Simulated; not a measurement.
# CsB5: a trial structure relaxed, part 2 of 3

Where does this trial cell of CsB5 go when cell and atoms are let free?

DFT PBE, scalar-relativistic, plane waves, PAW.

## Step 4: Coarse relaxation, continued

The end of the coarse run is made exact in the group found at a tolerance of 0.06 Å and reduced to its primitive cell.

Input file input.yaml:

```yaml
crystal:
  lattice:
    - [5.2325725842, 0.0, 0.0]
    - [-2.6162862921, 4.5315407851, 0.0]
    - [0.0, 0.0, 2.8380477046]
  atoms:
    - { symbol: Cs, position: [0.0, 0.0, 0.0] }
    - { symbol: B, position: [0.5, 0.0, 0.5] }
    - { symbol: B, position: [0.5, 0.5, 0.5] }
    - { symbol: B, position: [0.0, 0.5, 0.5] }
    - { symbol: B, position: [0.3333333333, 0.6666666667, 0.0] }
    - { symbol: B, position: [0.6666666667, 0.3333333333, 0.0] }
basis:
  ecutwfc: 420
kpoints:
  mp_grid: { grid: [6, 6, 6] }
hamiltonian:
  xc: pbe
scf:
  occupations: { method: gaussian, width: 0.1 }
  lower_state_search: "off"
output:
  forces: true
  stress: true
  eigenvalues: true
relax:
  adjacent_minimum: "off"
  f_tol: 0.04
  max_steps: 70
  cell: { stress_tol: 0.4 }
```

On the command line:

```bash
> dft run input.yaml --threads 1 --pin off --max-ram 2048MiB --backend cpu --events-out ev --progress --plain --runs-dir out
```

Output, shortened:

```text
[...]
relax step   5: F+E_penalty+E_count = -6440.23294507 eV  Δ(F+E_penalty+E_count) = +5.990e-4 eV  max|allowed force component| = 1.696e-17 eV/Å  Δτ_max = 0.0000 Å  P = -0.023 GPa  Ω = 66.057 Å³  stress off target by 2.62e-1 GPa  SCF on the basis re-selected at this cell (its energy is not [...]
SCF converged after 7 iterations
Free energy (F): -6440.232945 eV
[...]
E sigma→0 (E₀):  -6440.229130 eV
[...]
    - [5.126723884572059, 0.0, 0.0]
    - [-2.5633619422860296, 4.439873122227843, 0.0]
    - [0.0, 0.0, 2.90208388567043]
  atoms:
    - { symbol: Cs, position: [4.267380579824884e-36, -1.9405634959676904e-35, 0.0] }
    - { symbol: B, position: [0.5, -2.1176491381852746e-35, 0.5] }
    - { symbol: B, position: [0.5, 0.5, 0.5] }
    - { symbol: B, position: [0.0, 0.5, 0.5] }
    - { symbol: B, position: [0.3333333333333333, 0.6666666666666667, 0.0] }
    - { symbol: B, position: [0.6666666666666667, 0.3333333333333333, 0.0] }
```

It took 9.5 s on 1 thread of Arm Neoverse V2, shared host; peak memory 0.34 GiB.

## Step 5: Relaxation on the finer mesh

The end of the coarse run is made exact in the group found at a tolerance of 0.06 Å and reduced to its primitive cell.

Input file input.yaml:

```yaml
crystal:
  lattice:
    - [5.1267238846, 0.0, 0.0]
    - [-2.5633619423, 4.4398731222, 0.0]
    - [0.0, 0.0, 2.9020838857]
  atoms:
    - { symbol: Cs, position: [0.0, 0.0, 0.0] }
    - { symbol: B, position: [0.5, 0.0, 0.5] }
    - { symbol: B, position: [0.5, 0.5, 0.5] }
    - { symbol: B, position: [0.0, 0.5, 0.5] }
    - { symbol: B, position: [0.3333333333, 0.6666666667, 0.0] }
    - { symbol: B, position: [0.6666666667, 0.3333333333, 0.0] }
basis:
  ecutwfc: 420
kpoints:
  mp_grid: { grid: [12, 12, 14] }
hamiltonian:
  xc: pbe
scf:
  occupations: { method: gaussian, width: 0.1 }
output:
  forces: true
  stress: true
  eigenvalues: true
relax:
  adjacent_minimum: "off"
  f_tol: 0.01
  max_steps: 80
  cell: { stress_tol: 0.05 }
```

On the command line:

```bash
> dft run input.yaml --threads 1 --pin off --max-ram 2048MiB --backend cpu --events-out ev --progress --plain --runs-dir out
```

Output:

```text
Warning: RAYON_NUM_THREADS=1 ignored (pool sized by the plan → 1); use --threads N
[... 9 set-up lines as earlier in the session ...]
Crystal: 6 atoms, lattice volume = 66.057 Å³
Basis set: ecut = 420 eV, 1287 PW (Γ), exchange–correlation on 72×72×40 points (8 copies of the dense FFT grid, shifted against one another)
Bands: 18, of which v1, the nominal top of the filled ones, is band 12 counted from 1 (11 counted from 0)
[... 1 set-up line as earlier in the session ...]
Space group: P6/mmm (ITA 191), of the structure as read, at distance tolerance 4.0e-5 Å
k-points: 152 of 2016
[... 8 set-up lines as earlier in the session ...]
SCF iter   1: F=—  HF=-6440.177362 eV  |F-HF|=—  |Δ(HF+E_count)|=         —  Δρ=5.88e-3  dr2=2.43e-2  ethr=1.77e-3  ⟨swp⟩=7.5  Hψ=16138  notcnv=0
preconditioner: auto → none  [metal: Δε(μ)=0.027 eV  Ē_g=10.014 eV  σ=0.100 eV  W_gap=0.15  n_scr=8 (ndim 8)  ℏωp=22.4 eV  f_vac=0.000  D(μ)=1.58/eV (n_scr^D=6)  sad-step TF]
SCF iter   2: F=—  HF=-6440.174903 eV  |F-HF|=—  |Δ(HF+E_count)|=   2.46e-3  Δρ=3.47e-3  dr2=8.94e-3  ethr=1.01e-4  ⟨swp⟩=1.1  Hψ=3968  notcnv=0
SCF iter   3: F=—  HF=-6440.173038 eV  |F-HF|=—  |Δ(HF+E_count)|=   1.86e-3  Δρ=6.68e-4  dr2=5.77e-4  ethr=3.72e-5  ⟨swp⟩=2.1  Hψ=4235  notcnv=0
SCF iter   4: F=—  HF=-6440.172878 eV  |F-HF|=—  |Δ(HF+E_count)|=   1.60e-4  Δρ=2.19e-4  dr2=2.61e-5  ethr=2.40e-6  ⟨swp⟩=2.7  Hψ=4446  notcnv=0
SCF iter   5: F=—  HF=-6440.172885 eV  |F-HF|=—  |Δ(HF+E_count)|=   6.19e-6  Δρ=6.12e-5  dr2=6.71e-6  ethr=1.09e-7  ⟨swp⟩=2.0  Hψ=4181  notcnv=0
SCF iter   6: F=—  HF=-6440.172883 eV  |F-HF|=—  |Δ(HF+E_count)|=   1.99e-6  Δρ=2.29e-5  dr2=8.14e-7  ethr=2.80e-8  ⟨swp⟩=2.5  Hψ=4380  notcnv=0
SCF iter   7: F=-6440.172882 eV  HF=-6440.172882 eV  |F-HF|=1.46e-8  |Δ(HF+E_count)|=   2.38e-7  Δρ=3.53e-6  dr2=1.79e-8  ethr=4.17e-10  ⟨swp⟩=5.7  Hψ=12866  notcnv=0
SCF 1 converged in 7 iterations: F = -6440.172882 eV  dr2 = 1.79e-8
relax step   1: F+E_penalty+E_count = -6440.17288240 eV  Δ(F+E_penalty+E_count) = +0.000e0 eV  max|allowed force component| = 2.621e-17 eV/Å  Δτ_max = 0.0000 Å  P = -0.152 GPa  Ω = 66.057 Å³  (7 SCF iters, dr2 threshold 1.00e-7 eV, accepted)
Crystal: 6 atoms, lattice volume = 66.360 Å³
[... 2 set-up lines as earlier in the session ...]
iter 1 solved again at ethr=6.05e-6 eV; its pass at ethr=3.10e-3 eV (dr2=1.45e-3 eV) is discarded
SCF iter   1: F=—  HF=-6440.169092 eV  |F-HF|=—  |Δ(HF+E_count)|=         —  Δρ=1.53e-3  dr2=1.54e-3  ethr=6.05e-6  ⟨swp⟩=2.0  Hψ=18292  notcnv=0
preconditioner: auto → none  [metal: Δε(μ)=0.012 eV  Ē_g=10.001 eV  σ=0.100 eV  W_gap=0.07  n_scr=8 (ndim 8)  ℏωp=22.3 eV  f_vac=0.000  D(μ)=1.91/eV (n_scr^D=8)]
SCF iter   2: F=—  HF=-6440.168719 eV  |F-HF|=—  |Δ(HF+E_count)|=   3.73e-4  Δρ=6.89e-4  dr2=1.73e-4  ethr=6.05e-6  ⟨swp⟩=2.7  Hψ=4585  notcnv=0
SCF iter   3: F=—  HF=-6440.168725 eV  |F-HF|=—  |Δ(HF+E_count)|=   5.67e-6  Δρ=1.68e-4  dr2=8.09e-6  ethr=7.19e-7  ⟨swp⟩=2.0  Hψ=3906  notcnv=0
iter 4 did not close the SCF: its close was put off for the readings that it lacked (scf_convergence_deferred on its scf_iter line)
SCF iter   4: F=-6440.168726 eV  HF=-6440.168726 eV  |F-HF|=3.79e-8  |Δ(HF+E_count)|=   1.47e-6  Δρ=1.21e-5  dr2=8.55e-8  ethr=3.37e-8  ⟨swp⟩=1.3  Hψ=2903  notcnv=0
iter 5 did not close the SCF: its close was put off for the readings that it lacked (scf_convergence_deferred on its scf_iter line)
SCF iter   5: F=-6440.168726 eV  HF=-6440.168726 eV  |F-HF|=2.92e-9  |Δ(HF+E_count)|=   1.09e-8  Δρ=2.30e-6  dr2=4.69e-9  ethr=3.56e-10  ⟨swp⟩=2.0  Hψ=4419  notcnv=0
SCF iter   6: F=-6440.168726 eV  HF=-6440.168726 eV  |F-HF|=3.37e-11  |Δ(HF+E_count)|=   1.02e-9  Δρ=4.87e-7  dr2=7.16e-11  ethr=1.95e-11  ⟨swp⟩=1.2  Hψ=7596  notcnv=0
SCF 2 converged in 6 iterations: F = -6440.168726 eV  dr2 = 7.16e-11
relax step   2: F+E_penalty+E_count = -6440.16872640 eV  Δ(F+E_penalty+E_count) = +4.156e-3 eV  max|allowed force component| = 2.313e-18 eV/Å  Δτ_max = 0.0000 Å  P = -0.234 GPa  Ω = 66.360 Å³  energy of the carried Pulay correction = -1.956e-4 eV  (6 SCF iters, dr2 threshold 6.00e-7 eV, rejected (line search))
Crystal: 6 atoms, lattice volume = 66.145 Å³
iter 1 solved again at ethr=2.02e-6 eV; its pass at ethr=3.10e-3 eV (dr2=4.85e-4 eV) is discarded
SCF iter   1: F=—  HF=-6440.175484 eV  |F-HF|=—  |Δ(HF+E_count)|=         —  Δρ=9.54e-4  dr2=5.77e-4  ethr=2.02e-6  ⟨swp⟩=2.0  Hψ=17391  notcnv=0
preconditioner: auto → none  [metal: Δε(μ)=0.006 eV  Ē_g=9.988 eV  σ=0.100 eV  W_gap=0.03  n_scr=8 (ndim 8)  ℏωp=22.4 eV  f_vac=0.000  D(μ)=1.74/eV (n_scr^D=8)]
SCF iter   2: F=—  HF=-6440.175349 eV  |F-HF|=—  |Δ(HF+E_count)|=   1.35e-4  Δρ=4.31e-4  dr2=6.56e-5  ethr=2.02e-6  ⟨swp⟩=2.3  Hψ=4509  notcnv=0
SCF iter   3: F=—  HF=-6440.175352 eV  |F-HF|=—  |Δ(HF+E_count)|=   3.28e-6  Δρ=1.04e-4  dr2=3.08e-6  ethr=2.73e-7  ⟨swp⟩=1.9  Hψ=4000  notcnv=0
SCF iter   4: F=—  HF=-6440.175353 eV  |F-HF|=—  |Δ(HF+E_count)|=   5.41e-7  Δρ=6.27e-6  dr2=2.13e-8  ethr=1.29e-8  ⟨swp⟩=1.1  Hψ=2817  notcnv=0
SCF iter   5: F=—  HF=-6440.175353 eV  |F-HF|=—  |Δ(HF+E_count)|=   9.48e-8  Δρ=1.14e-6  dr2=1.07e-9  ethr=8.89e-11  ⟨swp⟩=2.0  Hψ=4492  notcnv=0
SCF iter   6: F=-6440.175353 eV  HF=-6440.175353 eV  |F-HF|=8.19e-12  |Δ(HF+E_count)|=  2.09e-10  Δρ=2.72e-7  dr2=2.25e-11  ethr=1.00e-12  ⟨swp⟩=4.4  Hψ=9055  notcnv=0
SCF 3 converged in 6 iterations: F = -6440.175353 eV  dr2 = 2.25e-11
relax step   3: F+E_penalty+E_count = -6440.17535278 eV  Δ(F+E_penalty+E_count) = -2.470e-3 eV  max|allowed force component| = 7.401e-17 eV/Å  Δτ_max = 0.0000 Å  P = -0.136 GPa  Ω = 66.145 Å³  energy of the carried Pulay correction = -5.057e-5 eV  (6 SCF iters, accepted)
Crystal: 6 atoms, lattice volume = 66.101 Å³
iter 1 solved again at ethr=6.90e-9 eV; its pass at ethr=3.10e-3 eV (dr2=1.66e-6 eV) is discarded
SCF iter   1: F=—  HF=-6440.175415 eV  |F-HF|=—  |Δ(HF+E_count)|=         —  Δρ=3.55e-5  dr2=1.65e-6  ethr=6.90e-9  ⟨swp⟩=2.3  Hψ=16639  notcnv=0
preconditioner: auto → none  [metal: Δε(μ)=0.006 eV  Ē_g=9.996 eV  σ=0.100 eV  W_gap=0.03  n_scr=8 (ndim 8)  ℏωp=22.4 eV  f_vac=0.000  D(μ)=1.73/eV (n_scr^D=8)]
SCF iter   2: F=—  HF=-6440.175417 eV  |F-HF|=—  |Δ(HF+E_count)|=   2.19e-6  Δρ=1.13e-5  dr2=7.82e-8  ethr=6.89e-9  ⟨swp⟩=2.3  Hψ=4179  notcnv=0
iter 3 did not close the SCF: its close was put off for the readings that it lacked (scf_convergence_deferred on its scf_iter line)
SCF iter   3: F=-6440.175417 eV  HF=-6440.175417 eV  |F-HF|=1.21e-9  |Δ(HF+E_count)|=   2.60e-8  Δρ=3.31e-6  dr2=3.98e-9  ethr=3.26e-10  ⟨swp⟩=2.8  Hψ=4484  notcnv=0
iter 4 did not close the SCF: its close was put off for the readings that it lacked (scf_convergence_deferred on its scf_iter line)
SCF iter   4: F=-6440.175417 eV  HF=-6440.175417 eV  |F-HF|=4.91e-11  |Δ(HF+E_count)|=  8.41e-10  Δρ=4.26e-7  dr2=1.08e-10  ethr=1.66e-11  ⟨swp⟩=2.3  Hψ=4483  notcnv=0
iter 5 did not close the SCF: its close was put off for the readings that it lacked (scf_convergence_deferred on its scf_iter line)
SCF iter   5: F=-6440.175417 eV  HF=-6440.175417 eV  |F-HF|=3.64e-12  |Δ(HF+E_count)|=  1.73e-11  Δρ=8.01e-8  dr2=2.45e-12  ethr=1.00e-12  ⟨swp⟩=2.4  Hψ=4322  notcnv=0
SCF iter   6: F=-6440.175417 eV  HF=-6440.175417 eV  |F-HF|=7.28e-12  |Δ(HF+E_count)|=  7.28e-12  Δρ=1.42e-8  dr2=6.15e-14  ethr=1.00e-12  ⟨swp⟩=1.0  Hψ=6080  notcnv=0
SCF 4 converged in 6 iterations: F = -6440.175417 eV  dr2 = 6.15e-14
relax step   4: F+E_penalty+E_count = -6440.17541724 eV  Δ(F+E_penalty+E_count) = -6.446e-5 eV  max|allowed force component| = 1.696e-17 eV/Å  Δτ_max = 0.0000 Å  P = -0.062 GPa  Ω = 66.101 Å³  energy of the carried Pulay correction = -1.366e-5 eV  (6 SCF iters, dr2 threshold 5.10e-8 eV, accepted)
Crystal: 6 atoms, lattice volume = 66.066 Å³
iter 1 solved again at ethr=4.46e-9 eV; its pass at ethr=3.10e-3 eV (dr2=1.07e-6 eV) is discarded
SCF iter   1: F=—  HF=-6440.175452 eV  |F-HF|=—  |Δ(HF+E_count)|=         —  Δρ=2.88e-5  dr2=1.07e-6  ethr=4.46e-9  ⟨swp⟩=2.3  Hψ=16583  notcnv=0
preconditioner: auto → none  [metal: Δε(μ)=0.005 eV  Ē_g=9.999 eV  σ=0.100 eV  W_gap=0.03  n_scr=8 (ndim 8)  ℏωp=22.4 eV  f_vac=0.000  D(μ)=1.73/eV (n_scr^D=8)]
SCF iter   2: F=—  HF=-6440.175454 eV  |F-HF|=—  |Δ(HF+E_count)|=   2.36e-6  Δρ=8.88e-6  dr2=5.13e-8  ethr=4.45e-9  ⟨swp⟩=2.2  Hψ=4190  notcnv=0
iter 3 did not close the SCF: its close was put off for the readings that it lacked (scf_convergence_deferred on its scf_iter line)
SCF iter   3: F=-6440.175454 eV  HF=-6440.175454 eV  |F-HF|=8.69e-10  |Δ(HF+E_count)|=   1.86e-8  Δρ=2.50e-6  dr2=2.38e-9  ethr=2.14e-10  ⟨swp⟩=2.8  Hψ=4535  notcnv=0
iter 4 did not close the SCF: its close was put off for the readings that it lacked (scf_convergence_deferred on its scf_iter line)
SCF iter   4: F=-6440.175454 eV  HF=-6440.175454 eV  |F-HF|=2.64e-11  |Δ(HF+E_count)|=  6.19e-10  Δρ=3.45e-7  dr2=6.60e-11  ethr=9.90e-12  ⟨swp⟩=2.4  Hψ=4439  notcnv=0
iter 5 did not close the SCF: its close was put off for the readings that it lacked (scf_convergence_deferred on its scf_iter line)
SCF iter   5: F=-6440.175454 eV  HF=-6440.175454 eV  |F-HF|=1.82e-12  |Δ(HF+E_count)|=  7.28e-12  Δρ=6.41e-8  dr2=1.67e-12  ethr=1.00e-12  ⟨swp⟩=1.4  Hψ=3142  notcnv=0
SCF iter   6: F=-6440.175454 eV  HF=-6440.175454 eV  |F-HF|=1.82e-12  |Δ(HF+E_count)|=  1.82e-12  Δρ=1.29e-8  dr2=5.33e-14  ethr=1.00e-12  ⟨swp⟩=1.1  Hψ=6101  notcnv=0
SCF 5 converged in 6 iterations: F = -6440.175454 eV  dr2 = 5.33e-14
relax step   5: F+E_penalty+E_count = -6440.17545429 eV  Δ(F+E_penalty+E_count) = -3.705e-5 eV  max|allowed force component| = 6.939e-18 eV/Å  Δτ_max = 0.0000 Å  P = +0.000 GPa  Ω = 66.066 Å³  energy of the carried Pulay correction = +1.651e-5 eV  (6 SCF iters, dr2 threshold 9.64e-9 eV, accepted)
Initial wavefunctions: pseudopotential atomic-orbital guess (no wavefunctions were taken with the density)
iter 1 solved again at ethr=5.92e-7 eV; its pass at ethr=3.10e-3 eV (dr2=1.42e-4 eV) is discarded
SCF iter   1: F=—  HF=-6440.175464 eV  |F-HF|=—  |Δ(HF+E_count)|=         —  Δρ=1.12e-5  dr2=8.00e-9  ethr=5.92e-7  ⟨swp⟩=3.0  Hψ=22359  notcnv=0
eigensolver tolerance schedule: the retry pair's looser diagonalisation over-reported the residual by 17775.15 of it (diagonalisation noise at an unbounded share of the residual, at the tolerance the schedule requests for it); recorded, not acted on — ethr = c·dr2/N_el stays at c = 1.0e-1
SCF iter   2: F=—  HF=-6440.175467 eV  |F-HF|=—  |Δ(HF+E_count)|=   2.99e-6  Δρ=5.68e-6  dr2=2.10e-9  ethr=3.33e-11  ⟨swp⟩=3.0  Hψ=6058  notcnv=0
SCF iter   3: F=—  HF=-6440.175467 eV  |F-HF|=—  |Δ(HF+E_count)|=   2.15e-8  Δρ=8.80e-7  dr2=1.88e-10  ethr=8.76e-12  ⟨swp⟩=2.0  Hψ=4418  notcnv=0
iter 4 did not close the SCF: its close was put off for the readings that it lacked (scf_convergence_deferred on its scf_iter line)
SCF iter   4: F=-6440.175467 eV  HF=-6440.175467 eV  |F-HF|=1.27e-11  |Δ(HF+E_count)|=  3.77e-10  Δρ=1.96e-7  dr2=1.10e-11  ethr=1.00e-12  ⟨swp⟩=2.6  Hψ=4384  notcnv=0
iter 5 did not close the SCF: its close was put off for the readings that it lacked (scf_convergence_deferred on its scf_iter line)
SCF iter   5: F=-6440.175467 eV  HF=-6440.175467 eV  |F-HF|=2.73e-12  |Δ(HF+E_count)|=  8.19e-12  Δρ=9.71e-8  dr2=2.45e-12  ethr=1.00e-12  ⟨swp⟩=1.0  Hψ=2736  notcnv=0
iter 6 did not close the SCF: its close was put off for the readings that it lacked (scf_convergence_deferred on its scf_iter line)
SCF iter   6: F=-6440.175467 eV  HF=-6440.175467 eV  |F-HF|=9.09e-13  |Δ(HF+E_count)|=  4.55e-12  Δρ=3.61e-8  dr2=3.31e-13  ethr=1.00e-12  ⟨swp⟩=1.0  Hψ=2736  notcnv=0
iter 7 did not close the SCF: its close was put off for the readings that it lacked (scf_convergence_deferred on its scf_iter line)
SCF iter   7: F=-6440.175467 eV  HF=-6440.175467 eV  |F-HF|=9.09e-13  |Δ(HF+E_count)|=  2.73e-12  Δρ=8.71e-9  dr2=1.84e-14  ethr=1.00e-12  ⟨swp⟩=1.0  Hψ=2736  notcnv=0
SCF iter   8: F=-6440.175467 eV  HF=-6440.175467 eV  |F-HF|=2.73e-12  |Δ(HF+E_count)|=  2.73e-12  Δρ=2.82e-9  dr2=1.95e-15  ethr=1.00e-12  ⟨swp⟩=1.4  Hψ=6146  notcnv=0
SCF 6 converged in 8 iterations: F = -6440.175467 eV  dr2 = 1.95e-15
relax step   6: F+E_penalty+E_count = -6440.17546683 eV  Δ(F+E_penalty+E_count) = -1.254e-5 eV  max|allowed force component| = 2.776e-17 eV/Å  Δτ_max = 0.0000 Å  P = -0.000 GPa  Ω = 66.066 Å³  stress off target by 7.98e-3 GPa  SCF on the basis re-selected at this cell (its energy is not comparable with the rows above)  (8 SCF iters)
basis re-selected at this cell: Δ(F+E_penalty+E_count) = -1.254e-5 eV, ΔP = -0.000 GPa vs the last step (what re-selecting the basis moved, of the pressure what is left beyond the Pulay correction that the steps carried, after the strain that the cell walked since its last selection, with what the two solves' SCF thresholds leave and, on support functions, any second-order correction that the steps lacked; it is no measure of the basis error at this ecutwfc). This SCF's stress stands 7.98e-3 GPa from its target on what of the cell is left free (relax.cell.stress_tol is 5.00e-2 GPa) and its largest allowed force component is 2.78e-17 eV/Å (relax.f_tol is 1.00e-2 eV/Å): within both
SCF converged after 8 iterations
Free energy (F): -6440.175467 eV
Harris-Foulkes:  -6440.175467 eV  (|F-HF|=2.73e-12)
Internal energy: -6440.166805 eV  (E = F + TS)
E sigma→0 (E₀):  -6440.171136 eV
Entropy (-TS):   -0.008662 eV (-1.444 meV/atom)
Fermi energy:    10.306579 eV
--- Per-component energies (eV) ---
  E_band       = 79.335248
  E_kinetic    = 361.555878
  E_local      = -108.196251  (includes V_loc(G=0)·N_el)
  E_nonlocal   = 93.462411
  E_hartree    = 38.336425
  E_xc         = -330.082867
  E_vxc        = -311.341225  (∫ρ·V_xc dr)
  E_paw        = -5458.536111  (= ΣΔE_a)
  E_vpaw       = -32.818405  (= ΣTr[D̂ρ^β])
  E_aug_tail   = -0.000010  (compensation charges beyond the density's cutoff)
  E_ewald      = -1036.706280
  E_smearing   = -0.008662  (= −TS)
  E_closure    = 0.000000  (closes the sum)
  Σ components = -6440.175467   (vs F -6440.175467, Δ=0.00e0)
--- Forces (eV/Å), atoms counted from 1 ---
  atom   1  Cs    -0.00000000     0.00000000     0.00000000
  atom   2  B      0.00000000    -0.00000000     0.00000000
  atom   3  B      0.00000000     0.00000000     0.00000000
  atom   4  B      0.00000000     0.00000000     0.00000000
  atom   5  B     -0.00000000    -0.00000000     0.00000000
  atom   6  B     -0.00000000     0.00000000     0.00000000
  max |Σ_I F_I| component: 4.63e-18 eV/Å
--- Stress (GPa, compression-positive) ---
        0.003940       0.000000       0.000000
        0.000000       0.003940       0.000000
        0.000000       0.000000      -0.007975
  P = ⅓ Tr σ = -0.0000 GPa (-0.000 kbar)
--- Band table (eV; the first three rows and the last of 152) ---
  k-point 0: bands = ["-11.5770", "-1.6573", "0.5720", "0.5720", "1.8782", "3.1578", "3.1578", "5.8778", "9.7076", "9.7076", "9.8415", "13.6044", "14.0841", "14.6255", "14.6255", "14.6477", "14.7849", "14.7849"]
  k-point 1: bands = ["-11.5117", "-1.5918", "0.6452", "0.6452", "1.9464", "3.2290", "3.2290", "5.2892", "9.3996", "9.7329", "9.7329", "13.4979", "14.1082", "14.1082", "14.3061", "14.5962", "14.5962", "14.6991"]
  k-point 2: bands = ["-11.3208", "-1.4004", "0.8608", "0.8608", "2.1494", "3.4418", "3.4418", "3.9635", "8.3460", "9.7752", "9.7752", "12.2636", "12.9730", "12.9730", "14.0646", "14.0646", "14.8484", "15.8346"]
  k-point 151: bands = ["-9.7660", "-1.3051", "1.0826", "1.0826", "2.0477", "2.0477", "5.5819", "5.5819", "6.1624", "7.5584", "8.9793", "8.9793", "11.1639", "11.1639", "12.8465", "13.4992", "13.8514", "13.8514"]
--- Relaxed structure (5 steps of the walk, 4 accepted, 1 SCFs on fresh bases) ---
  F+E_penalty+E_count = -6440.17546683 eV   max|allowed force component| = 2.776e-17 eV/Å   (the final SCF, on the basis selected at the relaxed cell)
  cell:  # Å, volume = 66.0656 Å³
    - [5.140369949396156, 0.0, 0.0]
    - [-2.570184974698078, 4.4516909610272, 0.0]
    - [0.0, 0.0, 2.8870619997374547]
  atoms:
    - { symbol: Cs, position: [1.0298993905769961e-35, 6.836654001653415e-36, 0.0] }
    - { symbol: B, position: [0.5000000000000001, 6.158872124725298e-36, 0.5] }
    - { symbol: B, position: [0.5, 0.5, 0.5] }
    - { symbol: B, position: [-5.551115123125783e-17, 0.5, 0.5] }
    - { symbol: B, position: [0.3333333333333333, 0.6666666666666667, 0.0] }
    - { symbol: B, position: [0.6666666666666667, 0.3333333333333333, 0.0] }
```

Run time: 53 s. Hardware: 1 thread of Arm Neoverse V2, shared host; peak memory 0.45 GiB.

The steps of the relaxation:

| step | energy from step 1 (eV/cell) | largest force component (eV/Å) | pressure (GPa) | volume (Å³) |
| --- | --- | --- | --- | --- |
| 1 | 0.0000 | 0.0000 | -0.15 | 66.06 |
| 2 | 0.0042 | 0.0000 | -0.23 | 66.36 |
| 3 | -0.0025 | 0.0000 | -0.14 | 66.15 |
| 4 | -0.0025 | 0.0000 | -0.06 | 66.10 |
| 5 | -0.0026 | 0.0000 | 0.00 | 66.07 |
| 6 | -0.0026 | 0.0000 | 0.00 | 66.07 |

Step 1 is the start. Step 6 repeats the geometry before it on a plane-wave basis chosen anew for that cell, so its energy need not be comparable with the rows above. Step 2 was tried and not accepted.

|  | before | after | change |
| --- | --- | --- | --- |
| a (Å) | 5.127 | 5.140 | +0.3 % |
| b (Å) | 5.127 | 5.140 | +0.3 % |
| c (Å) | 2.902 | 2.887 | -0.5 % |
| volume (Å³/atom) | 11.01 | 11.01 | 0.0 % |
| shortest distance (Å) | 2.073 | 2.070 | -0.1 % |
| space group (0.01 Å) | P6/mmm | P6/mmm | same |

Forces and stress were held to the start's 24 operations: a distortion of lower symmetry was not tested.

(Part 2 of 3 ends here.)
